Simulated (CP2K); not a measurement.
# [C6H12HgNO4]− (SMILES CC(=O)[O][Hg-]([O]C(C)=O)[N](C)C): GFN2-xTB

What is the vertical ionisation energy of [C6H12HgNO4]− at GFN2-xTB? 

The calculation is run with CP2K 2026.2.

7 further runs of the same task are left out: 4 that didn't finish, 3 set aside as unsound or not needed.

## 1. The molecule

[C6H12HgNO4]− has 24 atoms, charge -1, and is taken as a singlet. SMILES: `CC(=O)[O][Hg-]([O]C(C)=O)[N](C)C`. Geometry: a GFN2-xTB relaxation, a rough one for these elements and not checked as a minimum. This is one conformer, not always the lowest.

Some bond lengths: O2–C3 1.245 Å, C3–C4 1.533 Å, C3–O5 1.247 Å, O9–C10 1.247 Å, C10–C11 1.533 Å, C10–O12 1.246 Å, Hg1–N16 2.100 Å, N16–C17 1.452 Å, N16–C18 1.450 Å, C4–H6 1.086 Å, C4–H7 1.088 Å, C4–H8 1.087 Å, C11–H13 1.086 Å, C11–H14 1.088 Å, C11–H15 1.087 Å, C17–H19 1.105 Å. Some angles: O2–C3–C4 117.8°, O2–C3–O5 124.6°, C4–C3–O5 117.6°, O9–C10–C11 117.5°, O9–C10–O12 124.6°, C11–C10–O12 117.9°, Hg1–N16–C17 112.3°, Hg1–N16–C18 113.1°, C17–N16–C18 108.7°, C3–C4–H6 109.9°.

## 2. Energy and forces at GFN2-xTB

The input, qs.inp:

```
&GLOBAL
  PROJECT qs
  RUN_TYPE ENERGY_FORCE
  PRINT_LEVEL MEDIUM
&END GLOBAL

&FORCE_EVAL
  METHOD QS
  &DFT
    CHARGE -1
    ! Quickstep
    &QS
      METHOD XTB
      EPS_DEFAULT 1.0E-10
      &XTB
        GFN_TYPE TBLITE
        &TBLITE
          METHOD GFN2
        &END TBLITE
        CHECK_ATOMIC_CHARGES F
      &END XTB
    &END QS
    ! cluster boundary conditions
    &POISSON
      PERIODIC NONE
      POISSON_SOLVER ANALYTIC
    &END POISSON
    &SCF
      SCF_GUESS ATOMIC
      EPS_SCF 1.0E-06
      MAX_SCF 150
      ADDED_MOS 4
      &DIAGONALIZATION
        ALGORITHM STANDARD
      &END DIAGONALIZATION
      &MIXING
        METHOD DIRECT_P_MIXING
        ALPHA 0.4
      &END MIXING
      &SMEAR ON
        METHOD FERMI_DIRAC
        ELECTRONIC_TEMPERATURE [K] 300
      &END SMEAR
    &END SCF
    ! extra output
    &PRINT
      &MOMENTS
        PERIODIC F
        REFERENCE COM
        MAX_MOMENT 1
      &END MOMENTS
      &MO ON
        ENERGIES T
        OCCUPATION_NUMBERS T
        NDIGITS 6
        &EACH
          QS_SCF 0
        &END EACH
        ADD_LAST NUMERIC
      &END MO
      &HIRSHFELD OFF
      &END HIRSHFELD
    &END PRINT
  &END DFT
  ! structure
  &SUBSYS
    ! vacuum box
    &CELL
      ABC 18.7 17.5 13.3
      PERIODIC NONE
    &END CELL
    &COORD
      UNIT bohr
      Hg    -0.6260096    -0.1146308    -0.5555039
      O     -4.6168655     0.2236113     1.7654766
      C     -5.8014781    -0.4401172    -0.1567339
      C     -8.6916819    -0.5302949     0.0030425
      O     -4.8013783    -1.0093972    -2.2138519
      H     -9.4399001    -1.6953300    -1.5120077
      H     -9.4088708     1.3868889    -0.1919206
      H     -9.2598659    -1.2666645     1.8336957
      O      2.2087875    -3.4040393    -2.1116178
      C      3.0693310    -3.7527315     0.0541784
      C      5.2804050    -5.6045875     0.3313824
      O      2.2756460    -2.6864725     1.9971382
      H      5.5722354    -6.0567234     2.3121366
      H      6.9713509    -4.7180792    -0.4316701
      H      4.8873420    -7.3074008    -0.7472733
      N      1.1906030     3.3975386    -0.8985081
      C      0.9631178     4.9154233     1.3755883
      C      3.8439108     3.1788973    -1.5487628
      H      2.0390901     4.1428277     2.9889609
      H     -1.0186569     5.0733855     1.9169760
      H      1.6984669     6.8252372     0.9935046
      H      4.0585081     2.0323249    -3.2459070
      H      4.6098357     5.0759744    -1.9308655
      H      4.9961146     2.3343409    -0.0273821
    &END COORD
    &TOPOLOGY
      &CENTER_COORDINATES
      &END CENTER_COORDINATES
    &END TOPOLOGY
  &END SUBSYS
  ! extra output
  &PRINT
    &FORCES ON
    &END FORCES
  &END PRINT
&END FORCE_EVAL
```

On the command line:

```sh
$ OMP_NUM_THREADS=1 cp2k.psmp -i qs.inp -o qs.out
```

The log of the run:

```text
CP2K| version string:                                       CP2K version 2026.2
[...]
 GLOBAL| Method name                                                        CP2K
[...]
 GLOBAL| Run type                                                   ENERGY_FORCE
[...]
                             - Atoms:                                         24
[...]
                             - Spherical basis functions:                     60
[...]
 Number of electrons:                                                         68
[...]
  *** SCF run converged in    21 steps ***
[...]
  Fermi energy:                                                -0.11418151936873
[...]
 TB_DIPOLE| Moment [Debye]          0.70755746       1.64822260      -0.14780224
 TB_DIPOLE| Derivative [a.u.]       0.00000000       0.00000000       0.00000000
[...]
 ENERGY| Total FORCE_EVAL ( QS ) energy [hartree]            -39.231574198533586
 FORCES| Atomic forces [hartree/bohr]
 FORCES|   Atom     x               y               z               |f|
 FORCES|      1 -8.73207864E-06 -1.46628331E-05  1.49581917E-05   2.26935094E-05
 FORCES|      2  4.07543280E-05 -9.03778076E-06  7.30762420E-05   8.41589798E-05
 FORCES|      3 -2.05880773E-05 -1.91601324E-05 -9.30164858E-05   9.71753376E-05
 FORCES|      4 -1.20918467E-05 -4.56428796E-06  2.82090965E-05   3.10289962E-05
 FORCES|      5 -3.23648254E-05  1.11715506E-05 -1.46755939E-05   3.72512889E-05
 FORCES|      6 -3.57062729E-06  8.44542770E-06  1.37321942E-05   1.65120497E-05
 FORCES|      7  8.77509877E-06 -4.67132250E-06 -1.11640334E-05   1.49485536E-05
 FORCES|      8  4.44227970E-06  2.18133108E-05 -8.68459385E-06   2.38951156E-05
 FORCES|      9 -7.23346990E-06 -5.52183506E-07 -5.46018020E-05   5.50816192E-05
 FORCES|     10 -2.10957711E-05 -8.05177553E-05  1.85013736E-05   8.52668828E-05
 FORCES|     11  2.52182231E-05  5.30310723E-06 -2.07332741E-05   3.30749207E-05
 FORCES|     12  3.23705348E-05  5.24308198E-05  5.50670035E-05   8.26390783E-05
 FORCES|     13 -5.46948003E-07 -1.05106642E-05 -1.24958165E-05   1.63376450E-05
[...]
```

It took 0.92 s on 1 thread of Intel Xeon Platinum 8488C (Sapphire Rapids), shared host; peak memory 0.19 GiB.

## 3. Doublet neutral C6H12HgNO4, same level

The input, molecule.inp:

```
&GLOBAL
   PROJECT_NAME molecule
   RUN_TYPE ENERGY_FORCE
   PRINT_LEVEL MEDIUM
&END

&FORCE_EVAL
   METHOD Quickstep
   &DFT
      MULTIPLICITY 2
      UKS T
      &QS
         METHOD XTB
         EPS_DEFAULT 1.0E-10
         &XTB
            GFN_TYPE TBLITE
            &TBLITE
               METHOD GFN2
            &END
            CHECK_ATOMIC_CHARGES F
         &END
      &END
      # cluster boundary conditions
      &POISSON
         PERIODIC NONE
         POISSON_SOLVER ANALYTIC
      &END
      &SCF
         SCF_GUESS ATOMIC
         EPS_SCF 1.0E-06
         MAX_SCF 150
         ADDED_MOS 4
         &DIAGONALIZATION
            ALGORITHM STANDARD
         &END
         &MIXING
            METHOD DIRECT_P_MIXING
            ALPHA 0.4
         &END
         &SMEAR ON
            METHOD FERMI_DIRAC
            ELECTRONIC_TEMPERATURE [K] 300
            FIXED_MAGNETIC_MOMENT 1.0
         &END
      &END
      # extra output
      &PRINT
         &MOMENTS
            PERIODIC F
            REFERENCE COM
            MAX_MOMENT 1
         &END
         &MO ON
            ENERGIES T
            OCCUPATION_NUMBERS T
            NDIGITS 6
            &EACH
               QS_SCF 0
            &END
            ADD_LAST NUMERIC
         &END
         &HIRSHFELD OFF
         &END
      &END
   &END
   # structure
   &SUBSYS
      # vacuum box
      &CELL
         ABC 18.7 17.5 13.3
         PERIODIC NONE
      &END
      &COORD
         UNIT bohr
         Hg    -0.6260096    -0.1146308    -0.5555039
         O     -4.6168655     0.2236113     1.7654766
         C     -5.8014781    -0.4401172    -0.1567339
         C     -8.6916819    -0.5302949     0.0030425
         O     -4.8013783    -1.0093972    -2.2138519
         H     -9.4399001    -1.6953300    -1.5120077
         H     -9.4088708     1.3868889    -0.1919206
         H     -9.2598659    -1.2666645     1.8336957
         O      2.2087875    -3.4040393    -2.1116178
         C      3.0693310    -3.7527315     0.0541784
         C      5.2804050    -5.6045875     0.3313824
         O      2.2756460    -2.6864725     1.9971382
         H      5.5722354    -6.0567234     2.3121366
         H      6.9713509    -4.7180792    -0.4316701
         H      4.8873420    -7.3074008    -0.7472733
         N      1.1906030     3.3975386    -0.8985081
         C      0.9631178     4.9154233     1.3755883
         C      3.8439108     3.1788973    -1.5487628
         H      2.0390901     4.1428277     2.9889609
         H     -1.0186569     5.0733855     1.9169760
         H      1.6984669     6.8252372     0.9935046
         H      4.0585081     2.0323249    -3.2459070
         H      4.6098357     5.0759744    -1.9308655
         H      4.9961146     2.3343409    -0.0273821
      &END
      &TOPOLOGY
         &CENTER_COORDINATES
         &END
      &END
   &END
   &PRINT
      &FORCES ON
      &END
   &END
&END
```

On the command line:

```sh
$ OMP_NUM_THREADS=1 cp2k.psmp molecule.inp > molecule.out
```

The log of the run:

```text
CP2K| version string:                                       CP2K version 2026.2
[...]
 GLOBAL| Method name                                                        CP2K
[...]
 GLOBAL| Run type                                                   ENERGY_FORCE
[...]
                             - Atoms:                                         24
[...]
                             - Spherical basis functions:                     60
[...]
 Number of electrons:                                                         34
[...]
  *** SCF run converged in    23 steps ***
[...]
  Fermi energy:                                                -0.35015258663517
[...]
 TB_DIPOLE| Moment [Debye]          3.32506170       4.97844986       0.50388678
 TB_DIPOLE| Derivative [a.u.]       0.00000000       0.00000000       0.00000000
[...]
 ENERGY| Total FORCE_EVAL ( QS ) energy [hartree]            -38.924717861656269
 FORCES| Atomic forces [hartree/bohr]
 FORCES|   Atom     x               y               z               |f|
 FORCES|      1 -1.38023829E-02 -2.11618648E-02  2.86399751E-04   2.52668225E-02
 FORCES|      2  7.89746040E-03  1.73123621E-03 -4.87608562E-03   9.44157140E-03
 FORCES|      3 -6.68584066E-03 -2.13752361E-03 -1.08418881E-03   7.10245999E-03
 FORCES|      4  2.32634257E-03 -8.32973335E-04 -1.60219721E-04   2.47616330E-03
 FORCES|      5  7.05836937E-03  3.84659709E-03  5.17750676E-03   9.56156178E-03
 FORCES|      6  1.05041429E-03  2.90901243E-04  1.55391017E-04   1.10097234E-03
 FORCES|      7  9.42621915E-04 -5.54687744E-05  5.07378565E-06   9.44266172E-04
 FORCES|      8  9.70023513E-04  2.68541568E-04 -2.14441670E-04   1.02909932E-03
 FORCES|      9 -1.87077726E-03  8.08257248E-03  4.70438739E-03   9.53724521E-03
 FORCES|     10  2.17712343E-03 -6.59614675E-03 -5.70055339E-04   6.96950367E-03
 FORCES|     11 -2.14849521E-03  8.53391582E-04  5.82692966E-04   2.38408053E-03
 FORCES|     12 -1.97312956E-03  7.19120953E-03 -5.45515208E-03   9.23934083E-03
 FORCES|     13 -7.76479095E-04  5.45989773E-04 -4.00964274E-04   1.03043533E-03
[...]
```

Run time: 1 s. Hardware: 1 thread of Intel Xeon Platinum 8488C (Sapphire Rapids), shared host; peak memory 0.19 GiB.

## 4. Outcome

Level: GFN2-xTB.

```
                                                             quantity          value
                                  singlet [C6H12HgNO4]−: total energy   -39.23157 Eh
                                   singlet [C6H12HgNO4]−: HOMO energy       -5.50 eV
                                   singlet [C6H12HgNO4]−: LUMO energy       -2.25 eV
                                 singlet [C6H12HgNO4]−: HOMO–LUMO gap        3.25 eV
                             singlet [C6H12HgNO4]−: dispersion energy  -51.58 kJ/mol
                      singlet [C6H12HgNO4]−: largest force on an atom     0.005 eV/Å
                             doublet neutral C6H12HgNO4: total energy   -38.92472 Eh
doublet neutral C6H12HgNO4: dipole moment (from atomic charges alone)         6.01 D
       doublet neutral C6H12HgNO4: HOMO energy (highest over α and β)      -11.16 eV
        doublet neutral C6H12HgNO4: LUMO energy (lowest over α and β)      -11.00 eV
                        doublet neutral C6H12HgNO4: dispersion energy  -47.28 kJ/mol
                 doublet neutral C6H12HgNO4: largest force on an atom     1.738 eV/Å
                  vertical detachment energy (to the doublet neutral)       8.350 eV
```

In words: Removing an electron at fixed nuclei costs 8.35 eV (193 kcal/mol). No empirical shift is applied, and without it xTB methods put this difference several eV too high. The dipole (doublet neutral C6H12HgNO4) comes from point charges on the atoms alone, without atomic dipoles, so it is partial.
